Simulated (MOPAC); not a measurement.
# C6H10O4 (diethyl oxalate): AM1

What is the vertical ionisation energy of C6H10O4 (diethyl oxalate) at AM1? 

Program for the calculation: MOPAC 23.2.5.

3 further runs of the same task are left out: 3 set aside as unsound or not needed.

### 1 The structure to begin with

The species is C6H10O4 (20 atoms), meant as a singlet with charge 0. As SMILES, `CCOC(=O)C(=O)OCC`. The shape was relaxed beforehand at AM1. This is one conformer, not always the lowest.

Some bond lengths: C1–C2 1.508 Å, C2–O3 1.440 Å, O3–C4 1.358 Å, C4–O5 1.227 Å, C4–C6 1.503 Å, C6–O7 1.227 Å, C6–O8 1.358 Å, O8–C9 1.440 Å, C9–C10 1.508 Å, C1–H11 1.116 Å, C1–H12 1.116 Å, C1–H13 1.117 Å, C2–H14 1.121 Å, C2–H15 1.124 Å, C9–H16 1.124 Å, C9–H17 1.121 Å. Some angles: C1–C2–O3 110.9°, C2–O3–C4 117.5°, O3–C4–O5 121.3°, O3–C4–C6 112.1°, O5–C4–C6 126.6°, C4–C6–O7 126.6°, C4–C6–O8 112.1°, O7–C6–O8 121.3°, C6–O8–C9 117.5°, O8–C9–C10 110.9°.

### 2 Vibrational wavenumbers at AM1

c6h10o4.mop

```
AM1 FORCE THERMO THREADS=1 AUX(PRECISION=6)
C6H10O4

C -2.222682 1 -1.004815 1 2.361403 1
C -1.029387 1 -0.142277 1 2.685537 1
O -0.167010 1 -0.008105 1 1.539816 1
C -0.518278 1 0.901861 1 0.594733 1
O -1.529009 1 1.587343 1 0.714570 1
C 0.479048 1 0.963357 1 -0.528288 1
O 1.459414 1 1.698125 1 -0.597570 1
O 0.165182 1 0.109060 1 -1.536408 1
C 1.029132 1 0.095392 1 -2.688681 1
C 2.261372 1 -0.732799 1 -2.426645 1
H -1.896750 1 -1.993332 1 1.957933 1
H -2.822870 1 -1.171130 1 3.287679 1
H -2.865748 1 -0.502994 1 1.597730 1
H -1.343403 1 0.873650 1 3.040801 1
H -0.352082 1 -0.629758 1 3.438003 1
H 0.372130 1 -0.368017 1 -3.473665 1
H 1.295549 1 1.147122 1 -2.971170 1
H 1.981916 1 -1.759770 1 -2.089887 1
H 2.862956 1 -0.809543 1 -3.363714 1
H 2.885948 1 -0.255233 1 -1.632670 1
```

Launch:

```
mopac c6h10o4.mop
```

c6h10o4.out:

```text
MOPAC v23.2.5
AM1 CALCULATION RESULTS
[...]
           Empirical Formula: C6 H10 O4  =    20 atoms
      MOLECULAR POINT GROUP   :   C2
[...]
 DIPOLE           X         Y         Z       TOTAL
 POINT-CHG.    -1.336     0.377    -1.924     2.372
 HYBRID         0.003    -0.001     0.005     0.006
 SUM           -1.332     0.377    -1.918     2.366
          GRADIENT NORM =   0.03996
[...]
          ZERO POINT ENERGY     102.705 KCAL/MOL
[...]
 FREQUENCY            34.29         C  9 -- C 10         +12.0% (999.0%)      0.0%
[...]
 FREQUENCY            44.34         C  1 -- C  2         +13.1% (999.0%)      0.0%
[...]
 FREQUENCY          3098.18         C  9 -- H 16         +27.0% ( 51.3%)     97.1%
[...]
 FREQUENCY          3098.30         C  2 -- H 15         +27.0% ( 51.4%)     97.3%
[...]
 FREQUENCY          3158.02         C 10 -- H 18         +18.3% ( 41.2%)     96.7%
[...]
 FREQUENCY          3158.03         C  1 -- H 11         +18.3% ( 41.2%)     96.6%
[...]
   TEMP. (K)   PARTITION FUNCTION   H.O.F.    ENTHALPY  HEAT CAPACITY ENTROPY
                                   KCAL/MOL   CAL/MOLE    CAL/K/MOL  CAL/K/MOL
 298.00  VIB.     0.2262D+05                  5422.2348    31.8309    38.1204
         ROT.     0.4112D+06                   888.2803     2.9808    28.6691
         INT.     0.9302D+10                  6310.5151    34.8117    66.7895
         TRA.     0.1708D+28                  1480.4672     4.9680    40.8467
         TOT.                     -174.623    7790.9823    39.7797   107.6362
 200.00  VIB.     0.9525D+03                  2725.7457    23.4036    27.2592
         ROT.     0.2261D+06                   596.1613     2.9808    27.4804
[...]
           FORCE CONSTANT IN CARTESIAN COORDINATES (Millidynes/A)
    ATOM   CHEMICAL       X               Y               Z
   NUMBER   SYMBOL  FORCE CONSTANT  FORCE CONSTANT  FORCE CONSTANT
      1       C        8.727449        8.318994        8.070757
      2       C        8.828981        8.317260        8.866237
      3       O        2.108262        8.521156        8.895287
      4       C        5.155925       12.004886       17.223593
      5       O        2.051416        4.110865       13.126627
      6       C       19.197037       11.749388        3.437980
      7       O       16.589077        2.171700        0.528131
      8       O        7.777717       10.400884        1.346104
      9       C        8.901642        8.404388        8.706448
     10       C        8.162755        8.364147        8.590297
[...]
 * JOB ENDED NORMALLY *
[...]
```

It took 0.48 s on 1 thread of AMD EPYC 7R43 (Zen 3), shared host.

### 3 The doublet cation: the energy at AM1

job.mop

```
AM1 DISP UHF CHARGE=1 1SCF THREADS=1 AUX(PRECISION=6)
C6H10O4, AM1

C     -2.222682 1    -1.004815 1     2.361403 1
C     -1.029387 1    -0.142277 1     2.685537 1
O     -0.167010 1    -0.008105 1     1.539816 1
C     -0.518278 1     0.901861 1     0.594733 1
O     -1.529009 1     1.587343 1     0.714570 1
C      0.479048 1     0.963357 1    -0.528288 1
O      1.459414 1     1.698125 1    -0.597570 1
O      0.165182 1     0.109060 1    -1.536408 1
C      1.029132 1     0.095392 1    -2.688681 1
C      2.261372 1    -0.732799 1    -2.426645 1
H     -1.896750 1    -1.993332 1     1.957933 1
H     -2.822870 1    -1.171130 1     3.287679 1
H     -2.865748 1    -0.502994 1     1.597730 1
H     -1.343403 1     0.873650 1     3.040801 1
H     -0.352082 1    -0.629758 1     3.438003 1
H      0.372130 1    -0.368017 1    -3.473665 1
H      1.295549 1     1.147122 1    -2.971170 1
H      1.981916 1    -1.759770 1    -2.089887 1
H      2.862956 1    -0.809543 1    -3.363714 1
H      2.885948 1    -0.255233 1    -1.632670 1
```

Launch:

```
mopac job.mop
```

job.out (excerpt; [...] marks lines left out):

```text
MOPAC v23.2.5
AM1 CALCULATION RESULTS
[...]
           Empirical Formula: C6 H10 O4  =    20 atoms
      MOLECULAR POINT GROUP   :   C2
[...]
     SCF FIELD WAS ACHIEVED
[...]
                              SUM =         72.21983 KCAL/MOL = FINAL HEAT OF FORMATION
          TOTAL ENERGY            =      -2177.51277 EV
          ELECTRONIC ENERGY       =      -9541.05634 EV
          CORE-CORE REPULSION     =       7363.54357 EV
          COSMO AREA              =        184.62 SQUARE ANGSTROMS
          COSMO VOLUME            =        176.67 CUBIC ANGSTROMS
          IONIZATION POTENTIAL    =         15.730879 EV
          ALPHA SOMO LUMO (EV)    =        -15.750 -6.251
          BETA  SOMO LUMO (EV)    =        -15.731 -9.828
          NO. OF ALPHA ELECTRONS  =         29
          NO. OF BETA  ELECTRONS  =         28
          MOLECULAR WEIGHT        =        146.1426         POINT GROUP:  C2
[...]
                             CARTESIAN COORDINATES
   1    C       -2.222682000    -1.004815000     2.361403000
[...]
              NET ATOMIC CHARGES AND DIPOLE CONTRIBUTIONS
  ATOM NO.   TYPE          CHARGE      No. of ELECS.   s-Pop       p-Pop
    1          C          -0.260577        4.2606     1.23164     3.02893
    2          C          -0.015510        4.0155     1.25237     2.76314
    3          O          -0.205643        6.2056     1.87323     4.33242
    4          C           0.338056        3.6619     1.22592     2.43602
    5          O          -0.145937        6.1459     1.91637     4.22957
    6          C           0.308652        3.6913     1.27143     2.41992
    7          O           0.090748        5.9093     1.91450     3.99475
    8          O          -0.110306        6.1103     1.87893     4.23138
    9          C          -0.052406        4.0524     1.25935     2.79306
   10          C          -0.264280        4.2643     1.23322     3.03106
   11          H           0.108109        0.8919     0.89189
   12          H           0.134390        0.8656     0.86561
[...]
 DIPOLE           X         Y         Z       TOTAL
 POINT-CHG.     1.870    -0.363    -1.742     2.582
 HYBRID         0.242     0.262    -0.256     0.439
 SUM            2.112    -0.101    -1.999     2.910
[...]
                    (S**2)  =    0.779346
[...]
 * JOB ENDED NORMALLY *
[...]
```

It took 0.3 s on 1 thread of AMD EPYC 7R43 (Zen 3), shared host.

### 4 Results

Level: AM1.

| quantity | value |
| --- | --- |
| run 2, AM1: heat of formation | -174.6 kcal/mol |
| run 2, AM1: lowest harmonic wavenumber | 34 cm⁻¹ |
| run 2, AM1: highest harmonic wavenumber | 3158 cm⁻¹ |
| run 2, AM1: zero-point energy | 429.7 kJ/mol |
| doublet cation: total energy | -80.02212 Eh |
| doublet cation: HOMO energy (over α and β) | -15.73 eV |
| doublet cation: LUMO energy (over α and β) | -9.83 eV |
| doublet cation: heat of formation | 72.2 kcal/mol |
| doublet cation: ⟨S²⟩ | 0.779 |
| vertical ionisation energy (to the doublet cation) | 10.704 eV |

In words: The vertical ionisation energy comes to 10.70 eV (247 kcal/mol). All 54 modes (run 2, AM1) are real, so the shape is a minimum at this level.
